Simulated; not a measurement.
# Mo3C: one candidate structure

Aim: relax Mo3C from this start, BiF3 (D0_3) type (Fm-3m, No. 225), and see where it ends.

Method: DFT PBE, scalar-relativistic, plane waves, PAW.

1 further run of the same task is left out (for a known fault of the program).

### 1 The system as given

Symmetry: Fm-3m, No. 225, cubic system. The conventional cell has a = 6.184 Å, b = 6.184 Å, c = 6.184 Å, α = 90.00°, β = 90.00°, γ = 90.00°. Around Mo (site symmetry m-3m) lie 8 Mo at 2.68 Å. Mo (site symmetry -43m) is surrounded by 4 Mo at 2.68 Å and 4 C at 2.68 Å. C (site symmetry m-3m) has 8 Mo at 2.68 Å as nearest neighbours.

Coordinates:

```
Mo C
1.0
     0.00000    3.09197    3.09197
     3.09197    0.00000    3.09197
     3.09197    3.09197    0.00000
Mo C
3 1
Direct
  0.50000 0.50000 0.50000
  0.25000 0.25000 0.25000
  0.75000 0.75000 0.75000
  0.00000 0.00000 0.00000
```

This is candidate A: BiF3 (D0_3) type (Fm-3m, No. 225).

### 2 A first look at the start (candidate A)

File input.yaml:

```yaml
crystal:
  lattice:
    - [0.0, 3.0919655641, 3.0919655641]
    - [3.0919655641, 0.0, 3.0919655641]
    - [3.0919655641, 3.0919655641, 0.0]
  atoms:
    - { symbol: Mo, position: [0.5, 0.5, 0.5] }
    - { symbol: Mo, position: [0.25, 0.25, 0.25] }
    - { symbol: Mo, position: [0.75, 0.75, 0.75] }
    - { symbol: C, position: [0.0, 0.0, 0.0] }
basis:
  ecutwfc: 420
kpoints:
  mp_grid: { grid: [6, 6, 6] }
hamiltonian:
  xc: pbe
scf:
  occupations: { method: gaussian, width: 0.1 }
  lower_state_search: "off"
output:
  forces: true
  stress: true
  eigenvalues: true
```

Launch:

```bash
dft run input.yaml --threads 1 --pin off --max-ram 2560MiB --backend cpu --events-out ev --progress --plain --runs-dir out
```

The program printed (excerpt; [...] marks lines left out):

```text
[...]
SCF converged after 6 iterations
Free energy (F): -15114.079556 eV
[...]
E sigma→0 (E₀):  -15114.071155 eV
Entropy (-TS):   -0.016801 eV (-4.200 meV/atom)
Fermi energy:    17.800864 eV
[...]
--- Forces (eV/Å), atoms counted from 1 ---
  atom   1  Mo     0.00000000    -0.00000000    -0.00000000
  atom   2  Mo    -0.00000000    -0.00000000    -0.00000000
  atom   3  Mo     0.00000000     0.00000000     0.00000000
  atom   4  C     -0.00000000     0.00000000    -0.00000000
[...]
--- Stress (GPa, compression-positive) ---
      -18.342156       0.000000      -0.000000
        0.000000     -18.342156      -0.000000
        0.000000       0.000000     -18.342156
  P = ⅓ Tr σ = -18.3422 GPa (-183.422 kbar)
--- Band table (eV; the first three rows and the last of 16) ---
[...]
```

Run time: 1.2 s. Hardware: 1 thread of Intel Xeon Platinum 8488C (Sapphire Rapids), shared host; peak memory 0.35 GiB.

From the probe: pressure -18.3 GPa, largest force 0.00 eV/Å, gap on this mesh none (metal). Stress or forces are large, so a loose relaxation on a coarse mesh comes first.

### 3 Coarse relaxation (candidate A)

input.yaml: that of step 2 with these lines changed.

```diff
@@ -23 +23,6 @@
   eigenvalues: true
+relax:
+  adjacent_minimum: "off"
+  f_tol: 0.04
+  max_steps: 70
+  cell: { stress_tol: 0.4 }
```

Launch:

```bash
dft run input.yaml --threads 1 --pin off --max-ram 2560MiB --backend cpu --events-out ev --progress --plain --runs-dir out
```

The program printed:

```text
Warning: RAYON_NUM_THREADS=1 ignored (pool sized by the plan → 1); use --threads N
Engine: dft, x86_64-unknown-linux-gnu
Pseudopotentials: kind: paw
Pseudopotential: Mo, paw, valence charge 14, recommended cutoff 420 eV (normal), Mo.paw
Pseudopotential: C, paw, valence charge 4, recommended cutoff 420 eV (normal), C.paw
Functional definition: PBE
  parameter kappa = 0.804
  parameter beta = 0.06672455060314922
  exchange = pbe_x(kappa = kappa, mu = beta*pi^2/3)
  correlation = pbe_c(beta = beta)
Crystal: 4 atoms, lattice volume = 59.120 Å³
Basis set: ecut = 420 eV, 1139 PW (Γ), exchange–correlation on 60×60×60 points (8 copies of the dense FFT grid, shifted against one another)
Bands: 28, of which v1, the nominal top of the filled ones, is band 23 counted from 1 (22 counted from 0)
Symmetry: 48 space group operations
Space group: Fm-3m (ITA 225), of the structure as read, at distance tolerance 3.9e-5 Å
k-points: 16 of 216
Non-local potential: Mo, projectors of the file, l = 0: 3, l = 1: 2, l = 2: 2, l = 3: 1
Non-local potential: C, projectors of the file, l = 0: 2, l = 1: 2, l = 2: 1
PAW form: soft (Blöchl's): semilocal exchange-correlation on the pseudo side does not see the compensation charge
PAW one-centre angular grid: Mo, 590 points (default); XC on 64 Gauss nodes
PAW one-centre angular grid: C, 110 points (default); XC on 64 Gauss nodes
Initial density: superposition of atomic densities (neutral atoms: chi_scale 0, normalization atom), corrected by the library's trained network
Initial wavefunctions: pseudopotential atomic-orbital guess
Functional: x = pbe(κ = 0.804, μ = 0.2195149727645171), c = pbe(β = 0.06672455060314922)
SCF iter   1: F=—  HF=-15114.091680 eV  |F-HF|=—  |Δ(HF+E_count)|=         —  Δρ=1.12e-2  dr2=1.34e-1  ethr=1.77e-3  ⟨swp⟩=4.7  Hψ=1695  notcnv=0
preconditioner: auto → none  [insulator: Δε(μ)=0.141 eV  Ē_g=4.606 eV  σ=0.100 eV  W_gap=0.52  n_scr=14 (ndim 8)  ℏωp=22.7 eV  f_vac=0.000  D(μ)=3.03/eV (n_scr^D=26)  ε∞_Penn≈25.2]
SCF iter   2: F=—  HF=-15114.079569 eV  |F-HF|=—  |Δ(HF+E_count)|=   1.21e-2  Δρ=3.01e-3  dr2=4.49e-3  ethr=2.92e-4  ⟨swp⟩=1.0  Hψ=576  notcnv=0
SCF iter   3: F=—  HF=-15114.079491 eV  |F-HF|=—  |Δ(HF+E_count)|=   7.86e-5  Δρ=9.06e-4  dr2=1.89e-4  ethr=9.75e-6  ⟨swp⟩=2.0  Hψ=498  notcnv=0
SCF iter   4: F=—  HF=-15114.079553 eV  |F-HF|=—  |Δ(HF+E_count)|=   6.26e-5  Δρ=1.46e-4  dr2=1.41e-5  ethr=4.10e-7  ⟨swp⟩=2.1  Hψ=584  notcnv=0
SCF iter   5: F=—  HF=-15114.079556 eV  |F-HF|=—  |Δ(HF+E_count)|=   2.29e-6  Δρ=2.70e-5  dr2=4.47e-7  ethr=3.07e-8  ⟨swp⟩=2.0  Hψ=607  notcnv=0
SCF iter   6: F=-15114.079556 eV  HF=-15114.079556 eV  |F-HF|=2.66e-9  |Δ(HF+E_count)|=   5.90e-8  Δρ=4.46e-6  dr2=6.37e-9  ethr=2.17e-10  ⟨swp⟩=5.0  Hψ=1563  notcnv=0
SCF 1 converged in 6 iterations: F = -15114.079556 eV  dr2 = 6.37e-9
relax step   1: F+E_penalty+E_count = -15114.07955577 eV  Δ(F+E_penalty+E_count) = +0.000e0 eV  max|allowed force component| = 2.313e-17 eV/Å  Δτ_max = 0.0000 Å  P = -18.342 GPa  Ω = 59.120 Å³  (6 SCF iters, dr2 threshold 1.00e-7 eV, accepted)
Crystal: 4 atoms, lattice volume = 50.888 Å³
Basis set: ecut = 420 eV, 965 PW (Γ), exchange–correlation on 60×60×60 points (8 copies of the dense FFT grid, shifted against one another)
Initial density: handed on by an earlier stage of this run
Initial wavefunctions: those handed on with the density
iter 1 solved again at ethr=2.12e-4 eV; its pass at ethr=3.10e-3 eV (dr2=9.76e-2 eV) is discarded
SCF iter   1: F=—  HF=-15114.281443 eV  |F-HF|=—  |Δ(HF+E_count)|=         —  Δρ=1.18e-2  dr2=9.71e-2  ethr=2.12e-4  ⟨swp⟩=1.0  Hψ=2746  notcnv=0
preconditioner: auto → Kerker (q_TF=auto, 2.683 Å⁻¹)  [metal: Δε(μ)=0.057 eV  Ē_g=5.348 eV  σ=0.100 eV  W_gap=0.29  n_scr=14 (ndim 8)  ℏωp=24.4 eV  f_vac=0.000  D(μ)=3.30/eV (n_scr^D=26)]
SCF iter   2: F=—  HF=-15114.274067 eV  |F-HF|=—  |Δ(HF+E_count)|=   7.38e-3  Δρ=5.38e-3  dr2=1.68e-2  ethr=2.11e-4  ⟨swp⟩=1.6  Hψ=466  notcnv=0
SCF iter   3: F=—  HF=-15114.273042 eV  |F-HF|=—  |Δ(HF+E_count)|=   1.03e-3  Δρ=1.01e-3  dr2=2.72e-4  ethr=3.65e-5  ⟨swp⟩=2.0  Hψ=528  notcnv=0
SCF iter   4: F=—  HF=-15114.273098 eV  |F-HF|=—  |Δ(HF+E_count)|=   5.66e-5  Δρ=1.49e-4  dr2=8.00e-6  ethr=5.92e-7  ⟨swp⟩=2.4  Hψ=658  notcnv=0
iter 5 did not close the SCF: its close was put off for the readings that it lacked (scf_convergence_deferred on its scf_iter line)
SCF iter   5: F=-15114.273098 eV  HF=-15114.273098 eV  |F-HF|=9.36e-8  |Δ(HF+E_count)|=   9.93e-8  Δρ=1.66e-5  dr2=1.68e-7  ethr=1.74e-8  ⟨swp⟩=2.1  Hψ=639  notcnv=0
SCF iter   6: F=-15114.273098 eV  HF=-15114.273098 eV  |F-HF|=4.38e-9  |Δ(HF+E_count)|=   7.64e-9  Δρ=4.06e-6  dr2=8.51e-9  ethr=3.66e-10  ⟨swp⟩=2.4  Hψ=1674  notcnv=0
SCF 2 converged in 6 iterations: F = -15114.273098 eV  dr2 = 8.51e-9
relax step   2: F+E_penalty+E_count = -15114.27309818 eV  Δ(F+E_penalty+E_count) = -1.935e-1 eV  max|allowed force component| = 2.822e-16 eV/Å  Δτ_max = 0.0000 Å  P = +15.243 GPa  Ω = 50.888 Å³  energy of the carried Pulay correction = +6.124e-3 eV  (6 SCF iters, dr2 threshold 4.00e-7 eV, accepted)
Crystal: 4 atoms, lattice volume = 54.321 Å³
Basis set: ecut = 420 eV, 1067 PW (Γ), exchange–correlation on 60×60×60 points (8 copies of the dense FFT grid, shifted against one another)
iter 1 solved again at ethr=5.04e-5 eV; its pass at ethr=3.10e-3 eV (dr2=2.32e-2 eV) is discarded
SCF iter   1: F=—  HF=-15114.408154 eV  |F-HF|=—  |Δ(HF+E_count)|=         —  Δρ=5.47e-3  dr2=2.32e-2  ethr=5.04e-5  ⟨swp⟩=1.1  Hψ=2585  notcnv=0
preconditioner: auto → Kerker (q_TF=auto, 2.654 Å⁻¹)  [metal: Δε(μ)=0.037 eV  Ē_g=5.014 eV  σ=0.100 eV  W_gap=0.20  n_scr=14 (ndim 8)  ℏωp=23.6 eV  f_vac=0.000  D(μ)=2.83/eV (n_scr^D=26)]
SCF iter   2: F=—  HF=-15114.406258 eV  |F-HF|=—  |Δ(HF+E_count)|=   1.90e-3  Δρ=2.47e-3  dr2=4.07e-3  ethr=5.04e-5  ⟨swp⟩=1.6  Hψ=460  notcnv=0
SCF iter   3: F=—  HF=-15114.405970 eV  |F-HF|=—  |Δ(HF+E_count)|=   2.88e-4  Δρ=4.30e-4  dr2=5.10e-5  ethr=8.84e-6  ⟨swp⟩=2.0  Hψ=572  notcnv=0
SCF iter   4: F=—  HF=-15114.405991 eV  |F-HF|=—  |Δ(HF+E_count)|=   2.13e-5  Δρ=7.32e-5  dr2=2.15e-6  ethr=1.11e-7  ⟨swp⟩=2.7  Hψ=752  notcnv=0
iter 5 did not close the SCF: its close was put off for the readings that it lacked (scf_convergence_deferred on its scf_iter line)
SCF iter   5: F=-15114.405991 eV  HF=-15114.405991 eV  |F-HF|=2.08e-8  |Δ(HF+E_count)|=   2.10e-8  Δρ=8.64e-6  dr2=4.34e-8  ethr=4.68e-9  ⟨swp⟩=2.1  Hψ=609  notcnv=0
SCF iter   6: F=-15114.405991 eV  HF=-15114.405991 eV  |F-HF|=1.05e-9  |Δ(HF+E_count)|=   2.21e-9  Δρ=1.74e-6  dr2=1.92e-9  ethr=9.44e-11  ⟨swp⟩=2.1  Hψ=1354  notcnv=0
SCF 3 converged in 6 iterations: F = -15114.405991 eV  dr2 = 1.92e-9
relax step   3: F+E_penalty+E_count = -15114.40599085 eV  Δ(F+E_penalty+E_count) = -1.329e-1 eV  max|allowed force component| = 1.897e-16 eV/Å  Δτ_max = 0.0000 Å  P = -1.908 GPa  Ω = 54.321 Å³  energy of the carried Pulay correction = +3.462e-3 eV  (6 SCF iters, dr2 threshold 4.00e-7 eV, accepted)
Crystal: 4 atoms, lattice volume = 53.891 Å³
iter 1 solved again at ethr=8.75e-7 eV; its pass at ethr=3.10e-3 eV (dr2=4.03e-4 eV) is discarded
SCF iter   1: F=—  HF=-15114.408948 eV  |F-HF|=—  |Δ(HF+E_count)|=         —  Δρ=6.87e-4  dr2=3.72e-4  ethr=8.75e-7  ⟨swp⟩=2.0  Hψ=2313  notcnv=0
preconditioner: auto → Kerker (q_TF=auto, 2.657 Å⁻¹)  [metal: Δε(μ)=0.026 eV  Ē_g=5.053 eV  σ=0.100 eV  W_gap=0.15  n_scr=14 (ndim 8)  ℏωp=23.7 eV  f_vac=0.000  D(μ)=2.87/eV (n_scr^D=26)]
SCF iter   2: F=—  HF=-15114.408923 eV  |F-HF|=—  |Δ(HF+E_count)|=   2.46e-5  Δρ=3.11e-4  dr2=6.57e-5  ethr=8.09e-7  ⟨swp⟩=1.6  Hψ=460  notcnv=0
SCF iter   3: F=—  HF=-15114.408918 eV  |F-HF|=—  |Δ(HF+E_count)|=   4.70e-6  Δρ=5.60e-5  dr2=8.29e-7  ethr=1.43e-7  ⟨swp⟩=2.0  Hψ=567  notcnv=0
iter 4 did not close the SCF: its close was put off for the readings that it lacked (scf_convergence_deferred on its scf_iter line)
SCF iter   4: F=-15114.408919 eV  HF=-15114.408919 eV  |F-HF|=1.39e-8  |Δ(HF+E_count)|=   2.66e-7  Δρ=8.23e-6  dr2=2.84e-8  ethr=1.80e-9  ⟨swp⟩=2.5  Hψ=702  notcnv=0
iter 5 did not close the SCF: its close was put off for the readings that it lacked (scf_convergence_deferred on its scf_iter line)
SCF iter   5: F=-15114.408919 eV  HF=-15114.408919 eV  |F-HF|=3.15e-10  |Δ(HF+E_count)|=  7.84e-10  Δρ=9.70e-7  dr2=5.87e-10  ethr=6.17e-11  ⟨swp⟩=2.2  Hψ=650  notcnv=0
SCF iter   6: F=-15114.408919 eV  HF=-15114.408919 eV  |F-HF|=1.27e-11  |Δ(HF+E_count)|=  7.28e-12  Δρ=1.72e-7  dr2=1.59e-11  ethr=1.28e-12  ⟨swp⟩=1.2  Hψ=1260  notcnv=0
SCF 4 converged in 6 iterations: F = -15114.408919 eV  dr2 = 1.59e-11
relax step   4: F+E_penalty+E_count = -15114.40891864 eV  Δ(F+E_penalty+E_count) = -2.928e-3 eV  max|allowed force component| = 1.758e-16 eV/Å  Δτ_max = 0.0000 Å  P = -0.017 GPa  Ω = 53.891 Å³  energy of the carried Pulay correction = +3.787e-3 eV  (6 SCF iters, dr2 threshold 4.00e-7 eV, accepted)
Initial wavefunctions: pseudopotential atomic-orbital guess (no wavefunctions were taken with the density)
iter 1 solved again at ethr=2.00e-8 eV; its pass at ethr=3.10e-3 eV (dr2=9.18e-6 eV) is discarded
SCF iter   1: F=—  HF=-15114.406035 eV  |F-HF|=—  |Δ(HF+E_count)|=         —  Δρ=2.43e-4  dr2=5.33e-6  ethr=2.00e-8  ⟨swp⟩=3.1  Hψ=3022  notcnv=0
preconditioner: auto → Kerker (q_TF=auto, 2.657 Å⁻¹)  [metal: Δε(μ)=0.028 eV  Ē_g=5.053 eV  σ=0.100 eV  W_gap=0.15  n_scr=14 (ndim 8)  ℏωp=23.7 eV  f_vac=0.000  D(μ)=2.86/eV (n_scr^D=26)]
SCF iter   2: F=—  HF=-15114.406042 eV  |F-HF|=—  |Δ(HF+E_count)|=   7.40e-6  Δρ=1.29e-4  dr2=1.22e-6  ethr=1.16e-8  ⟨swp⟩=2.1  Hψ=511  notcnv=0
SCF iter   3: F=—  HF=-15114.406044 eV  |F-HF|=—  |Δ(HF+E_count)|=   1.16e-6  Δρ=1.09e-5  dr2=1.46e-8  ethr=2.65e-9  ⟨swp⟩=2.1  Hψ=800  notcnv=0
iter 4 did not close the SCF: its close was put off for the readings that it lacked (scf_convergence_deferred on its scf_iter line)
SCF iter   4: F=-15114.406044 eV  HF=-15114.406044 eV  |F-HF|=4.37e-11  |Δ(HF+E_count)|=   1.80e-8  Δρ=9.07e-7  dr2=1.65e-10  ethr=3.17e-11  ⟨swp⟩=2.0  Hψ=618  notcnv=0
iter 5 did not close the SCF: its close was put off for the readings that it lacked (scf_convergence_deferred on its scf_iter line)
SCF iter   5: F=-15114.406044 eV  HF=-15114.406044 eV  |F-HF|=5.46e-12  |Δ(HF+E_count)|=  2.36e-11  Δρ=1.48e-7  dr2=9.52e-12  ethr=1.00e-12  ⟨swp⟩=1.0  Hψ=448  notcnv=0
SCF iter   6: F=-15114.406044 eV  HF=-15114.406044 eV  |F-HF|=3.64e-12  |Δ(HF+E_count)|=  1.82e-12  Δρ=1.92e-8  dr2=1.65e-13  ethr=1.00e-12  ⟨swp⟩=1.1  Hψ=972  notcnv=0
SCF 5 converged in 6 iterations: F = -15114.406044 eV  dr2 = 1.65e-13
relax step   5: F+E_penalty+E_count = -15114.40604354 eV  Δ(F+E_penalty+E_count) = +2.875e-3 eV  max|allowed force component| = 2.683e-16 eV/Å  Δτ_max = 0.0000 Å  P = -0.065 GPa  Ω = 53.891 Å³  stress off target by 6.50e-2 GPa  SCF on the basis re-selected at this cell (its energy is not comparable with the rows above)  (6 SCF iters)
basis re-selected at this cell: Δ(F+E_penalty+E_count) = +2.875e-3 eV, ΔP = -0.048 GPa vs the last step (what re-selecting the basis moved, of the pressure what is left beyond the Pulay correction that the steps carried, after the strain that the cell walked since its last selection, with what the two solves' SCF thresholds leave and, on support functions, any second-order correction that the steps lacked; it is no measure of the basis error at this ecutwfc). This SCF's stress stands 6.50e-2 GPa from its target on what of the cell is left free (relax.cell.stress_tol is 4.00e-1 GPa) and its largest allowed force component is 2.68e-16 eV/Å (relax.f_tol is 4.00e-2 eV/Å): within both
SCF converged after 6 iterations
Free energy (F): -15114.406044 eV
Harris-Foulkes:  -15114.406044 eV  (|F-HF|=3.64e-12)
Internal energy: -15114.391723 eV  (E = F + TS)
E sigma→0 (E₀):  -15114.398883 eV
Entropy (-TS):   -0.014320 eV (-3.580 meV/atom)
Fermi energy:    19.872228 eV
--- Per-component energies (eV) ---
  E_band       = -165.974592
  E_kinetic    = 1409.888928
  E_local      = -2604.642368  (includes V_loc(G=0)·N_el)
  E_nonlocal   = 459.963750
  E_hartree    = 876.602058
  E_xc         = -597.238128
  E_vxc        = -745.022789  (∫ρ·V_xc dr)
  E_paw        = -9703.540114  (= ΣΔE_a)
  E_vpaw       = -439.366375  (= ΣTr[D̂ρ^β])
  E_aug_tail   = 0.000155  (compensation charges beyond the density's cutoff)
  E_ewald      = -4955.426004
  E_smearing   = -0.014320  (= −TS)
  E_closure    = -0.000000  (closes the sum)
  Σ components = -15114.406044   (vs F -15114.406044, Δ=0.00e0)
--- Forces (eV/Å), atoms counted from 1 ---
  atom   1  Mo     0.00000000    -0.00000000    -0.00000000
  atom   2  Mo    -0.00000000     0.00000000     0.00000000
  atom   3  Mo     0.00000000    -0.00000000    -0.00000000
  atom   4  C     -0.00000000    -0.00000000     0.00000000
  max |Σ_I F_I| component: 9.25e-17 eV/Å
--- Stress (GPa, compression-positive) ---
       -0.065050       0.000000       0.000000
        0.000000      -0.065050       0.000000
        0.000000       0.000000      -0.065050
  P = ⅓ Tr σ = -0.0650 GPa (-0.650 kbar)
--- Band table (eV; the first three rows and the last of 16) ---
  k-point 0: bands = ["-41.4033", "-40.9704", "-40.8396", "-15.7329", "-15.7329", "-15.7329", "-15.3586", "-15.3586", "-15.3586", "-14.6331", "-14.6331", "-14.6331", "8.2206", "14.9245", "14.9245", "15.0424", "15.0424", "15.0424", "17.7122", "17.7122", "17.7122", "18.3894", "22.0845", "22.0845", "22.0845", "22.2674", "22.2674", "22.4469"]
  k-point 1: bands = ["-41.3737", "-40.9783", "-40.8631", "-15.8048", "-15.7913", "-15.7913", "-15.3033", "-15.3033", "-15.2081", "-14.7144", "-14.6285", "-14.6285", "8.4483", "14.5781", "14.5781", "14.6197", "15.8487", "15.8487", "17.5288", "17.6139", "17.6139", "19.5078", "20.3965", "21.0329", "21.0329", "22.0523", "22.0523", "22.5339"]
  k-point 2: bands = ["-41.3008", "-41.0030", "-40.9145", "-15.8779", "-15.8779", "-15.8257", "-15.2261", "-15.2261", "-15.1100", "-14.7960", "-14.6165", "-14.6165", "8.8938", "14.3796", "14.6097", "14.6097", "16.6271", "16.6271", "16.7892", "17.7956", "17.7956", "19.7496", "19.8670", "19.8670", "21.3054", "21.4470", "21.4470", "22.1304"]
  k-point 15: bands = ["-41.1627", "-41.0399", "-41.0194", "-16.1378", "-15.9805", "-15.6314", "-15.4216", "-14.9703", "-14.9471", "-14.8081", "-14.6475", "-14.6077", "9.0664", "14.4189", "14.7875", "15.8108", "16.7224", "16.9011", "16.9408", "17.1931", "17.9107", "18.7348", "19.1853", "20.2151", "20.5670", "20.9384", "21.2375", "21.2515"]
--- Relaxed structure (4 steps of the walk, 4 accepted, 1 SCFs on fresh bases) ---
  F+E_penalty+E_count = -15114.40604354 eV   max|allowed force component| = 2.683e-16 eV/Å   (the final SCF, on the basis selected at the relaxed cell)
  cell:  # Å, volume = 53.8906 Å³
    - [1.1273510570772137e-33, 2.9979733150982137, 2.9979733150982137]
    - [2.9979733150982137, 6.241830792306454e-34, 2.9979733150982137]
    - [2.9979733150982137, 2.9979733150982137, -5.732293537007542e-35]
  atoms:
    - { symbol: Mo, position: [0.5, 0.5, 0.5] }
    - { symbol: Mo, position: [0.25, 0.25, 0.25] }
    - { symbol: Mo, position: [0.7499999999999999, 0.7499999999999999, 0.7499999999999999] }
    - { symbol: C, position: [2.2157073380577907e-33, -3.330812250711455e-33, -8.398922107175893e-34] }
```

It took 6.5 s on 1 thread of Intel Xeon Platinum 8488C (Sapphire Rapids), shared host; peak memory 0.36 GiB.

Relaxation path:

| step | energy from step 1 (eV/cell) | largest force component (eV/Å) | pressure (GPa) | volume (Å³) |
| --- | --- | --- | --- | --- |
| 1 | 0.0000 | 0.0000 | -18.34 | 59.12 |
| 2 | -0.1935 | 0.0000 | 15.24 | 50.89 |
| 3 | -0.3264 | 0.0000 | -1.91 | 54.32 |
| 4 | -0.3294 | 0.0000 | -0.02 | 53.89 |
| 5 | -0.3265 | 0.0000 | -0.07 | 53.89 |

Step 1 is the start. Step 5 repeats the geometry before it on a plane-wave basis chosen anew for that cell, so its energy need not be comparable with the rows above.

Lengths and angles in the start's conventional setting:

|  | before | after | change |
| --- | --- | --- | --- |
| a (Å) | 6.184 | 5.996 | -3.0 % |
| b (Å) | 6.184 | 5.996 | -3.0 % |
| c (Å) | 6.184 | 5.996 | -3.0 % |
| volume (Å³/atom) | 14.78 | 13.47 | -8.8 % |
| shortest distance (Å) | 2.678 | 2.596 | -3.0 % |
| space group (0.01 Å) | Fm-3m | Fm-3m | same |

Forces and stress were held to the start's 48 operations: a distortion of lower symmetry was not tested.

(Continued in part 2 of 3.)
